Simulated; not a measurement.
# KBr3N: the cost of one run

Method: reference: DFT PBE, plane waves, PAW, scalar-relativistic, no spin polarisation.

## 1. The structure to begin with

It takes space group C2/m (No. 12, monoclinic). Conventional cell: a = 17.362 Å, b = 3.974 Å, c = 9.583 Å, α = 90.00°, β = 113.67°, γ = 90.00°. Around N (site symmetry m) lie 3 K at 2.20 to 2.33 Å. Around K (site symmetry m) lie 3 N at 2.20 to 2.33 Å and 4 Br at 2.64 to 2.98 Å. Br (site symmetry m) is surrounded by 1 K at 2.64 Å. Br (site symmetry m) has 2 K at 2.98 Å as nearest neighbours. Around Br (site symmetry m) lie 1 K at 2.72 Å.

Structure file:

```
CELL_PARAMETERS angstrom
0.00000 3.97430 0.00000
8.68115 -1.98715 0.00000
3.84730 0.00000 -8.77689
ATOMIC_POSITIONS crystal
N 0.73100 0.46200 0.57900
N 0.26900 0.53800 0.42100
K 0.19600 0.39200 0.68490
K 0.80400 0.60800 0.31510
Br 0.33000 0.66000 0.75050
Br 0.67000 0.34000 0.24950
Br 0.61690 0.23380 0.93410
Br 0.38310 0.76620 0.06590
Br 0.04790 0.09580 0.64970
Br 0.95210 0.90420 0.35030
```

## 2. Baseline

File input.yaml:

```yaml
crystal:
  lattice:
    - [0.0, 3.974302, 0.0]
    - [8.681145, -1.987151, 0.0]
    - [3.847301, 0.0, -8.776893]
  atoms:
    - { symbol: "N", position: [0.731, 0.462, 0.579] }
    - { symbol: "N", position: [0.269, 0.538, 0.421] }
    - { symbol: K, position: [0.196, 0.392, 0.6849] }
    - { symbol: K, position: [0.804, 0.608, 0.3151] }
    - { symbol: Br, position: [0.33, 0.66, 0.7505] }
    - { symbol: Br, position: [0.67, 0.34, 0.2495] }
    - { symbol: Br, position: [0.6169, 0.2338, 0.9341] }
    - { symbol: Br, position: [0.3831, 0.7662, 0.0659] }
    - { symbol: Br, position: [0.0479, 0.0958, 0.6497] }
    - { symbol: Br, position: [0.9521, 0.9042, 0.3503] }
  symmetry: { tolerance: 0.0003 }
kpoints:
  mp_grid: { grid: [5, 5, 2], shift: [0, 0, 0] }
magnetization:
  spin_polarized: false
scf:
  occupations: { method: fermi_dirac, width: 0.0394 }
hamiltonian:
  pseudopotentials: { kind: paw }
  xc: pbe
total_charge: -1
basis:
  ecutwfc: 420
output:
  forces: true
  stress: true
  eigenvalues: true
  write_density: true
  write_potential: true
  elf: true
  volumetric_format: npy
```

The run is started by

```console
dft run input.yaml --threads 1 --pin off --max-ram 2560MiB --backend cpu --events-out ev --progress --plain --runs-dir out
```

Q: Estimate wall time and peak memory on 1 thread of Arm Neoverse V2, shared host.

About 23 s, with a peak of 0.54 GiB.
